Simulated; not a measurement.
# Ba4Mg2Cu3: one candidate of a structure search

Where does this trial cell of Ba4Mg2Cu3 go when cell and atoms are let free?

Method: DFT PBE, scalar-relativistic, plane waves, PAW.

### Step 1. Starting point

Symmetry: P-62m, No. 189, hexagonal system. The conventional cell has a = 7.269 Å, b = 7.269 Å, c = 4.598 Å, α = 90.00°, β = 90.00°, γ = 120.00°. Ba (site symmetry m2m) has 2 Mg at 2.79 Å and 4 Ba at 2.92 to 3.11 Å in its first shell of neighbours. Ba (site symmetry -62m) has 6 Ba at 2.92 Å and 3 Cu at 3.00 Å in its first shell of neighbours. Mg (site symmetry -6) is surrounded by 3 Ba at 2.79 Å and 6 Cu at 3.18 Å. Cu (site symmetry m2m) has 7 Ba at 3.00 to 3.48 Å and 4 Mg at 3.18 Å in its first shell of neighbours.

Structure file:

```
Ba Mg Cu
1.0
     7.26936    0.00000    0.00000
    -3.63468    6.29545    0.00000
     0.00000    0.00000    4.59811
Ba Mg Cu
4 2 3
Direct
  0.24686 0.00000 0.00000
  0.00000 0.24686 0.00000
  0.00000 0.00000 0.50000
  0.75314 0.75314 0.00000
  0.66667 0.33333 0.00000
  0.33333 0.66667 0.00000
  0.00000 0.58721 0.50000
  0.41279 0.41279 0.50000
  0.58721 0.00000 0.50000
```

A structure generator made this guess: species swapped into a database cell of Hf3Cu4Si2 (P-62m, No. 189), with Cu on the Hf sites, Mg on the Si sites and Ba on the Cu sites. Lengths come from tabulated atomic sizes and are only a guess.

### Step 2. A first look at the guess

File input.yaml:

```yaml
crystal:
  lattice:
    - [7.26935813, 0.0, 0.0]
    - [-3.63467907, 6.29544881, 0.0]
    - [0.0, 0.0, 4.59810823]
  atoms:
    - { symbol: Ba, position: [0.24686025, 0.0, 0.0] }
    - { symbol: Ba, position: [0.0, 0.24686025, 0.0] }
    - { symbol: Ba, position: [0.0, 0.0, 0.5] }
    - { symbol: Ba, position: [0.75313975, 0.75313975, 0.0] }
    - { symbol: Mg, position: [0.66666667, 0.33333333, 0.0] }
    - { symbol: Mg, position: [0.33333333, 0.66666667, 0.0] }
    - { symbol: Cu, position: [0.0, 0.58721203, 0.5] }
    - { symbol: Cu, position: [0.41278797, 0.41278797, 0.5] }
    - { symbol: Cu, position: [0.58721203, 0.0, 0.5] }
basis:
  ecutwfc: 420
kpoints:
  mp_grid: { grid: [3, 3, 4] }
hamiltonian:
  xc: pbe
scf:
  occupations: { method: gaussian, width: 0.1 }
  lower_state_search: "off"
output:
  forces: true
  stress: true
  eigenvalues: true
```

Started as:

```console
$ dft run input.yaml --threads 1 --pin off --max-ram 2560MiB --backend cpu --events-out ev --progress --plain --runs-dir out
```

Output, cut to the lines that bear on the results:

```text
[...]
SCF converged after 8 iterations
Free energy (F): -47510.740273 eV
[...]
E sigma→0 (E₀):  -47510.712172 eV
Entropy (-TS):   -0.056203 eV (-6.245 meV/atom)
Fermi energy:    11.518482 eV
[...]
--- Forces (eV/Å), atoms counted from 1 ---
  atom   1  Ba     1.53255236     0.00000000    -0.00000000
  atom   2  Ba    -0.76627618     1.32722927     0.00000000
  atom   3  Ba     0.00000000    -0.00000000    -0.00000000
  atom   4  Ba    -0.76627618    -1.32722928     0.00000000
  atom   5  Mg     0.00000000     0.00000000     0.00000000
  atom   6  Mg    -0.00000000     0.00000000     0.00000000
  atom   7  Cu     0.20657730    -0.35780238     0.00000000
  atom   8  Cu     0.20657730     0.35780238     0.00000000
[...]
--- Stress (GPa, compression-positive) ---
       16.591866       0.000000      -0.000000
        0.000000      16.591866       0.000000
       -0.000000       0.000000      10.103749
  P = ⅓ Tr σ = 14.4292 GPa (144.292 kbar)
--- Band table (eV; the first three rows and the last of 9) ---
[...]
```

It took 12 s on 1 thread of AMD EPYC 7B13 (Zen 3), shared host; peak memory 0.5 GiB.

The probe gives pressure 14.4 GPa, largest force 1.53 eV/Å, gap on this mesh none (metal). A cheap, loose relaxation comes first.

### Step 3. A loose first relaxation

input.yaml, as its differences from that of step 2:

```diff
@@ -28 +28,6 @@
   eigenvalues: true
+relax:
+  adjacent_minimum: "off"
+  f_tol: 0.04
+  max_steps: 70
+  cell: { stress_tol: 0.4 }
```

Started as:

```console
$ dft run input.yaml --threads 1 --pin off --max-ram 2560MiB --backend cpu --events-out ev --progress --plain --runs-dir out
```

Output:

```text
Warning: RAYON_NUM_THREADS=1 ignored (pool sized by the plan → 1); use --threads N
Engine: dft, x86_64-unknown-linux-gnu
Pseudopotentials: kind: paw
Pseudopotential: Ba, paw, valence charge 10, recommended cutoff 420 eV (normal), Ba.paw
Pseudopotential: Mg, paw, valence charge 10, recommended cutoff 420 eV (normal), Mg.paw
Pseudopotential: Cu, paw, valence charge 19, recommended cutoff 420 eV (normal), Cu.paw
Functional definition: PBE
  parameter kappa = 0.804
  parameter beta = 0.06672455060314922
  exchange = pbe_x(kappa = kappa, mu = beta*pi^2/3)
  correlation = pbe_c(beta = beta)
Crystal: 9 atoms, lattice volume = 210.427 Å³
Basis set: ecut = 420 eV, 4131 PW (Γ), exchange–correlation on 100×100×64 points (8 copies of the dense FFT grid, shifted against one another)
Bands: 71, of which v1, the nominal top of the filled ones, is band 59 counted from 1 (58 counted from 0)
Symmetry: 12 space group operations
Space group: P-62m (ITA 189), of the structure as read, at distance tolerance 5.9e-5 Å
k-points: 9 of 36 (time reversal used)
Non-local potential: Ba, projectors of the file, l = 0: 3, l = 1: 2, l = 2: 2, l = 3: 2
Non-local potential: Mg, projectors of the file, l = 0: 3, l = 1: 2, l = 2: 1
Non-local potential: Cu, projectors of the file, l = 0: 3, l = 1: 2, l = 2: 3, l = 3: 1
PAW form: soft (Blöchl's): semilocal exchange-correlation on the pseudo side does not see the compensation charge
PAW one-centre angular grid: Ba, 194 points (default); XC on 64 Gauss nodes
PAW one-centre angular grid: Mg, 110 points (default); XC on 64 Gauss nodes
PAW one-centre angular grid: Cu, 590 points (default); XC on 64 Gauss nodes
Initial density: superposition of atomic densities (neutral atoms: chi_scale 0, normalization atom), corrected by the library's trained network
Initial wavefunctions: pseudopotential atomic-orbital guess
Functional: x = pbe(κ = 0.804, μ = 0.2195149727645171), c = pbe(β = 0.06672455060314922)
SCF iter   1: F=—  HF=-47510.758835 eV  |F-HF|=—  |Δ(HF+E_count)|=         —  Δρ=6.44e-3  dr2=8.36e-2  ethr=1.77e-3  ⟨swp⟩=10.8  Hψ=3460  notcnv=0
preconditioner: auto → Kerker (q_TF=auto, 2.474 Å⁻¹)  [metal: Δε(μ)=0.040 eV  Ē_g=8.184 eV  σ=0.100 eV  W_gap=0.22  n_scr=56 (ndim 8)  ℏωp=21.3 eV  f_vac=0.000  D(μ)=11.72/eV (n_scr^D=112)]
SCF iter   2: F=—  HF=-47510.748905 eV  |F-HF|=—  |Δ(HF+E_count)|=   9.93e-3  Δρ=3.21e-3  dr2=3.74e-2  ethr=7.14e-5  ⟨swp⟩=2.0  Hψ=1249  notcnv=0  defer=4
SCF iter   3: F=—  HF=-47510.742785 eV  |F-HF|=—  |Δ(HF+E_count)|=   6.12e-3  Δρ=2.06e-3  dr2=9.53e-3  ethr=3.20e-5  ⟨swp⟩=2.0  Hψ=1044  notcnv=0  defer=4
SCF iter   4: F=—  HF=-47510.740462 eV  |F-HF|=—  |Δ(HF+E_count)|=   2.32e-3  Δρ=6.33e-4  dr2=1.08e-3  ethr=8.15e-6  ⟨swp⟩=2.0  Hψ=982  notcnv=0  defer=4
SCF iter   5: F=—  HF=-47510.740298 eV  |F-HF|=—  |Δ(HF+E_count)|=   1.64e-4  Δρ=1.73e-4  dr2=1.09e-4  ethr=9.19e-7  ⟨swp⟩=2.0  Hψ=1111  notcnv=0  defer=4
SCF iter   6: F=—  HF=-47510.740235 eV  |F-HF|=—  |Δ(HF+E_count)|=   6.29e-5  Δρ=4.60e-5  dr2=8.34e-6  ethr=9.30e-8  ⟨swp⟩=2.0  Hψ=1126  notcnv=0  defer=4
SCF iter   7: F=—  HF=-47510.740274 eV  |F-HF|=—  |Δ(HF+E_count)|=   3.87e-5  Δρ=1.75e-5  dr2=5.83e-7  ethr=7.13e-9  ⟨swp⟩=2.0  Hψ=1124  notcnv=0  defer=4
SCF iter   8: F=-47510.740273 eV  HF=-47510.740273 eV  |F-HF|=1.50e-8  |Δ(HF+E_count)|=   1.57e-7  Δρ=4.73e-6  dr2=5.04e-8  ethr=8.55e-11  ⟨swp⟩=12.4  Hψ=3394  notcnv=0
SCF 1 converged in 8 iterations: F = -47510.740273 eV  dr2 = 5.04e-8
relax step   1: F+E_penalty+E_count = -47510.74027339 eV  Δ(F+E_penalty+E_count) = +0.000e0 eV  max|allowed force component| = 1.533e0 eV/Å  Δτ_max = 0.0000 Å  P = +14.429 GPa  Ω = 210.427 Å³  (8 SCF iters, dr2 threshold 1.00e-7 eV, accepted)
[... from here on, the SCF cycles and remarks between the steps are left out ...]
relax step   2: F+E_penalty+E_count = -47512.94816535 eV  Δ(F+E_penalty+E_count) = -2.208e0 eV  max|allowed force component| = 2.578e-1 eV/Å  Δτ_max = 0.1233 Å  P = +7.093 GPa  Ω = 237.638 Å³  energy of the carried Pulay correction = -2.919e-3 eV  (10 SCF iters, dr2 threshold 9.00e-7 eV, accepted)
relax step   3: F+E_penalty+E_count = -47514.02421169 eV  Δ(F+E_penalty+E_count) = -1.076e0 eV  max|allowed force component| = 5.654e-1 eV/Å  Δτ_max = 0.0135 Å  P = +3.719 GPa  Ω = 258.439 Å³  energy of the carried Pulay correction = -4.924e-3 eV  (9 SCF iters, dr2 threshold 9.00e-7 eV, accepted)
relax step   4: F+E_penalty+E_count = -47514.86636899 eV  Δ(F+E_penalty+E_count) = -8.422e-1 eV  max|allowed force component| = 2.593e-1 eV/Å  Δτ_max = 0.1043 Å  P = +1.317 GPa  Ω = 275.657 Å³  energy of the carried Pulay correction = -6.456e-3 eV  (10 SCF iters, dr2 threshold 9.00e-7 eV, accepted)
relax step   5: F+E_penalty+E_count = -47515.34335085 eV  Δ(F+E_penalty+E_count) = -4.770e-1 eV  max|allowed force component| = 1.862e-1 eV/Å  Δτ_max = 0.1042 Å  P = -0.617 GPa  Ω = 283.126 Å³  energy of the carried Pulay correction = -7.087e-3 eV  (8 SCF iters, dr2 threshold 9.00e-7 eV, accepted)
relax step   6: F+E_penalty+E_count = -47515.57590579 eV  Δ(F+E_penalty+E_count) = -2.326e-1 eV  max|allowed force component| = 1.371e-1 eV/Å  Δτ_max = 0.0903 Å  P = -0.867 GPa  Ω = 276.426 Å³  energy of the carried Pulay correction = -6.522e-3 eV  (7 SCF iters, dr2 threshold 9.00e-7 eV, accepted)
relax step   7: F+E_penalty+E_count = -47515.76842542 eV  Δ(F+E_penalty+E_count) = -1.925e-1 eV  max|allowed force component| = 7.902e-2 eV/Å  Δτ_max = 0.0883 Å  P = -0.601 GPa  Ω = 264.722 Å³  energy of the carried Pulay correction = -5.496e-3 eV  (8 SCF iters, dr2 threshold 9.00e-7 eV, accepted)
relax step   8: F+E_penalty+E_count = -47515.99546715 eV  Δ(F+E_penalty+E_count) = -2.270e-1 eV  max|allowed force component| = 1.138e-1 eV/Å  Δτ_max = 0.0641 Å  P = -0.879 GPa  Ω = 253.645 Å³  energy of the carried Pulay correction = -4.478e-3 eV  (8 SCF iters, dr2 threshold 9.00e-7 eV, accepted)
relax step   9: F+E_penalty+E_count = -47516.08597102 eV  Δ(F+E_penalty+E_count) = -9.050e-2 eV  max|allowed force component| = 1.899e-1 eV/Å  Δτ_max = 0.0185 Å  P = -0.483 GPa  Ω = 239.525 Å³  energy of the carried Pulay correction = -3.109e-3 eV  (8 SCF iters, dr2 threshold 9.00e-7 eV, accepted)
relax step  10: F+E_penalty+E_count = -47516.11951968 eV  Δ(F+E_penalty+E_count) = -3.355e-2 eV  max|allowed force component| = 7.025e-2 eV/Å  Δτ_max = 0.0602 Å  P = +0.303 GPa  Ω = 236.023 Å³  energy of the carried Pulay correction = -2.756e-3 eV  (7 SCF iters, dr2 threshold 9.00e-7 eV, accepted)
relax step  11: F+E_penalty+E_count = -47516.11741713 eV  Δ(F+E_penalty+E_count) = +2.103e-3 eV  max|allowed force component| = 8.796e-2 eV/Å  Δτ_max = 0.0588 Å  P = -0.538 GPa  Ω = 238.689 Å³  energy of the carried Pulay correction = -3.025e-3 eV  (9 SCF iters, dr2 threshold 3.08e-7 eV, rejected (line search))
relax step  12: F+E_penalty+E_count = -47516.12623088 eV  Δ(F+E_penalty+E_count) = -6.711e-3 eV  max|allowed force component| = 2.250e-2 eV/Å  Δτ_max = 0.0286 Å  P = +0.034 GPa  Ω = 237.091 Å³  energy of the carried Pulay correction = -2.864e-3 eV  (9 SCF iters, accepted)
relax step  13: F+E_penalty+E_count = -47516.65235867 eV  Δ(F+E_penalty+E_count) = -5.261e-1 eV  max|allowed force component| = 3.149e-2 eV/Å  Δτ_max = 0.0000 Å  P = +3.200 GPa  Ω = 237.091 Å³  stress off target by 4.69e0 GPa  SCF on the basis re-selected at this cell (its energy is not comparable with the rows above)  (8 SCF iters)
relax step  14: F+E_penalty+E_count = -47516.87035587 eV  Δ(F+E_penalty+E_count) = -2.180e-1 eV  max|allowed force component| = 1.519e-2 eV/Å  Δτ_max = 0.0162 Å  P = +1.895 GPa  Ω = 247.047 Å³  energy of the carried Pulay correction = -1.182e-3 eV  (8 SCF iters, dr2 threshold 9.00e-7 eV, accepted)
relax step  15: F+E_penalty+E_count = -47517.02026214 eV  Δ(F+E_penalty+E_count) = -1.499e-1 eV  max|allowed force component| = 3.517e-2 eV/Å  Δτ_max = 0.0236 Å  P = +0.403 GPa  Ω = 264.383 Å³  energy of the carried Pulay correction = -4.643e-3 eV  (9 SCF iters, dr2 threshold 9.00e-7 eV, accepted)
relax step  16: F+E_penalty+E_count = -47517.04239302 eV  Δ(F+E_penalty+E_count) = -2.213e-2 eV  max|allowed force component| = 5.786e-2 eV/Å  Δτ_max = 0.0765 Å  P = +0.157 GPa  Ω = 275.198 Å³  energy of the carried Pulay correction = -6.805e-3 eV  (9 SCF iters, dr2 threshold 8.38e-7 eV, accepted)
relax step  17: F+E_penalty+E_count = -47517.05095245 eV  Δ(F+E_penalty+E_count) = -8.559e-3 eV  max|allowed force component| = 3.198e-2 eV/Å  Δτ_max = 0.0472 Å  P = +0.010 GPa  Ω = 280.913 Å³  energy of the carried Pulay correction = -7.893e-3 eV  (8 SCF iters, dr2 threshold 2.09e-7 eV, accepted)
relax step  18: F+E_penalty+E_count = -47517.05317880 eV  Δ(F+E_penalty+E_count) = -2.226e-3 eV  max|allowed force component| = 1.573e-2 eV/Å  Δτ_max = 0.0402 Å  P = -0.032 GPa  Ω = 283.985 Å³  energy of the carried Pulay correction = -8.463e-3 eV  (10 SCF iters, accepted)
relax step  19: F+E_penalty+E_count = -47517.06200812 eV  Δ(F+E_penalty+E_count) = -8.829e-3 eV  max|allowed force component| = 1.574e-2 eV/Å  Δτ_max = 0.0000 Å  P = +0.030 GPa  Ω = 283.985 Å³  stress off target by 4.09e-2 GPa  SCF on the basis re-selected at this cell (its energy is not comparable with the rows above)  (7 SCF iters)
basis re-selected at this cell: Δ(F+E_penalty+E_count) = -8.829e-3 eV, ΔP = +0.062 GPa vs the last step (what re-selecting the basis moved, of the pressure what is left beyond the Pulay correction that the steps carried, after the strain that the cell walked since its last selection, with what the two solves' SCF thresholds leave and, on support functions, any second-order correction that the steps lacked; it is no measure of the basis error at this ecutwfc). The dense FFT grid was sized anew with the basis: this SCF ran on 72×72×24 points, the steps before it on 60×60×24, so part of this shift can come from that change (see relax.cell in the input reference). This SCF's stress stands 4.09e-2 GPa from its target on what of the cell is left free (relax.cell.stress_tol is 4.00e-1 GPa) and its largest allowed force component is 1.57e-2 eV/Å (relax.f_tol is 4.00e-2 eV/Å): within both
SCF converged after 7 iterations
Free energy (F): -47517.062008 eV
Harris-Foulkes:  -47517.062008 eV  (|F-HF|=1.00e-9)
Internal energy: -47516.997812 eV  (E = F + TS)
E sigma→0 (E₀):  -47517.029910 eV
Entropy (-TS):   -0.064196 eV (-7.133 meV/atom)
Fermi energy:    8.224337 eV
--- Per-component energies (eV) ---
  E_band       = -2427.331237
  E_kinetic    = 1723.147553
  E_local      = -22536.175382  (includes V_loc(G=0)·N_el)
  E_nonlocal   = 1611.662707
  E_hartree    = 9659.099756
  E_xc         = -989.199665
  E_vxc        = -951.441352  (∫ρ·V_xc dr)
  E_paw        = -26497.552721  (= ΣΔE_a)
  E_vpaw       = -1592.732954  (= ΣTr[D̂ρ^β])
  E_aug_tail   = 0.000843  (compensation charges beyond the density's cutoff)
  E_ewald      = -10487.980904
  E_smearing   = -0.064196  (= −TS)
  E_closure    = 0.000000  (closes the sum)
  Σ components = -47517.062008   (vs F -47517.062008, Δ=0.00e0)
--- Forces (eV/Å), atoms counted from 1 ---
  atom   1  Ba    -0.01574310    -0.00000000     0.00000000
  atom   2  Ba     0.00787155    -0.01363392     0.00000000
  atom   3  Ba    -0.00000000     0.00000000     0.00000000
  atom   4  Ba     0.00787155     0.01363392    -0.00000000
  atom   5  Mg     0.00000000    -0.00000000    -0.00000000
  atom   6  Mg    -0.00000000    -0.00000000     0.00000000
  atom   7  Cu    -0.00351157     0.00608221     0.00000000
  atom   8  Cu    -0.00351157    -0.00608221     0.00000000
  atom   9  Cu     0.00702313     0.00000000     0.00000000
  max |Σ_I F_I| component: 1.79e-17 eV/Å
--- Stress (GPa, compression-positive) ---
        0.040866       0.000000      -0.000000
        0.000000       0.040866      -0.000000
       -0.000000      -0.000000       0.008983
  P = ⅓ Tr σ = 0.0302 GPa (0.302 kbar)
--- Band table (eV; the first three rows and the last of 9) ---
  k-point 0: bands = ["-103.7094", "-103.7094", "-103.7094", "-68.2286", "-68.2286", "-61.1608", "-61.1608", "-61.1608", "-61.0907", "-61.0907", "-61.0907", "-61.0407", "-61.0407", "-61.0407", "-35.0055", "-35.0055", "-35.0055", "-35.0055", "-34.9517", "-34.9517", "-20.3434", "-20.2493", "-20.2493", "-20.1064", "-6.1314", "-6.1314", "-5.5895", "-5.5805", "-5.5359", "-5.5359", "-4.9749", "-4.9749", "-4.8855", "-4.7427", "-4.7427", "-4.5516", "3.4836", "5.0750", "5.2020", "5.2020", "5.8455", "5.9262", "5.9262", "5.9490", "6.0400", "6.0400", "6.1431", "6.1431", "6.1900", "6.2004", "6.2004", "6.2645", "6.2810", "6.2810", "6.2990", "7.2236", "7.2236", "7.2482", "7.7366", "8.0943", "8.0943", "8.7727", "8.7727", "9.0270", "10.2906", "10.4758", "10.4758", "10.5010", "11.0577", "11.0577", "11.3451"]
[... 3 lines left out ...]
--- Relaxed structure (17 steps of the walk, 16 accepted, 2 SCFs on fresh bases) ---
  F+E_penalty+E_count = -47517.06200812 eV   max|allowed force component| = 1.574e-2 eV/Å   (the final SCF, on the basis selected at the relaxed cell)
  cell:  # Å, volume = 283.9845 Å³
    - [9.587040328132801, 3.807131382255856e-9, -1.2744405320774595e-17]
    - [-4.793520167363473, 8.30262046936534, 6.3722026647702195e-18]
    - [-8.061255745411714e-18, 1.3727856948421818e-33, 3.5677539922673804]
  atoms:
    - { symbol: Ba, position: [0.3355382124498815, 3.613932243909477e-18, -2.5941289536266272e-18] }
    - { symbol: Ba, position: [-5.551115123125783e-17, 0.3355382124498815, 1.297064477705459e-18] }
    - { symbol: Ba, position: [2.239459780214025e-18, 1.4429517118713806e-18, 0.5] }
    - { symbol: Ba, position: [0.6644617875501184, 0.6644617875501185, 1.2970644759211682e-18] }
    - { symbol: Mg, position: [0.6666666666666666, 0.33333333333333337, 7.703719777548943e-34] }
    - { symbol: Mg, position: [0.3333333333333333, 0.6666666666666667, -4.611233725354417e-34] }
    - { symbol: Cu, position: [4.204246288558963e-19, 0.6469753918016529, 0.5] }
    - { symbol: Cu, position: [0.35302460819834736, 0.35302460819834736, 0.5] }
    - { symbol: Cu, position: [0.6469753918016526, 3.150523434085524e-18, 0.5] }
```

Run time: 4.7 min. Hardware: 1 thread of AMD EPYC 7B13 (Zen 3), shared host; peak memory 0.64 GiB.

Step by step:

| step | energy from step 1 (eV/cell) | largest force component (eV/Å) | pressure (GPa) | volume (Å³) |
| --- | --- | --- | --- | --- |
| 1 | 0.0000 | 1.5325 | 14.43 | 210.43 |
| 2 | -2.2079 | 0.2578 | 7.09 | 237.64 |
| 3 | -3.2839 | 0.5655 | 3.72 | 258.44 |
| 4 | -4.1261 | 0.2593 | 1.32 | 275.66 |
| 5 | -4.6031 | 0.1862 | -0.62 | 283.13 |
| 6 | -4.8356 | 0.1371 | -0.87 | 276.43 |
| 7 | -5.0282 | 0.0790 | -0.60 | 264.72 |
| 8 | -5.2552 | 0.1138 | -0.88 | 253.64 |
| 9 | -5.3457 | 0.1899 | -0.48 | 239.53 |
| 10 | -5.3792 | 0.0703 | 0.30 | 236.02 |
| 11 | -5.3771 | 0.0880 | -0.54 | 238.69 |
| 12 | -5.3860 | 0.0225 | 0.03 | 237.09 |
| 13 | -5.9121 | 0.0315 | 3.20 | 237.09 |
| 14 | -6.1301 | 0.0152 | 1.90 | 247.05 |
| 15 | -6.2800 | 0.0352 | 0.40 | 264.38 |
| 16 | -6.3021 | 0.0579 | 0.16 | 275.20 |
| 17 | -6.3107 | 0.0320 | 0.01 | 280.91 |
| 18 | -6.3129 | 0.0157 | -0.03 | 283.98 |
| 19 | -6.3217 | 0.0157 | 0.03 | 283.98 |

Step 1 is the start. Steps 13, 19 each repeat the geometry before them on a plane-wave basis chosen anew, so the energy can jump there without any move. Step 11 was tried and not accepted.

|  | before | after | change |
| --- | --- | --- | --- |
| a (Å) | 7.269 | 9.587 | +31.9 % |
| b (Å) | 7.269 | 9.587 | +31.9 % |
| c (Å) | 4.598 | 3.568 | -22.4 % |
| volume (Å³/atom) | 23.38 | 31.55 | +35.0 % |
| shortest distance (Å) | 2.791 | 3.185 | +14.1 % |
| space group (0.01 Å) | P-62m | P-62m | same |

The run keeps the 12 symmetry operations of the start, so it could not have lowered the symmetry.

(Continued in part 2 of 2.)
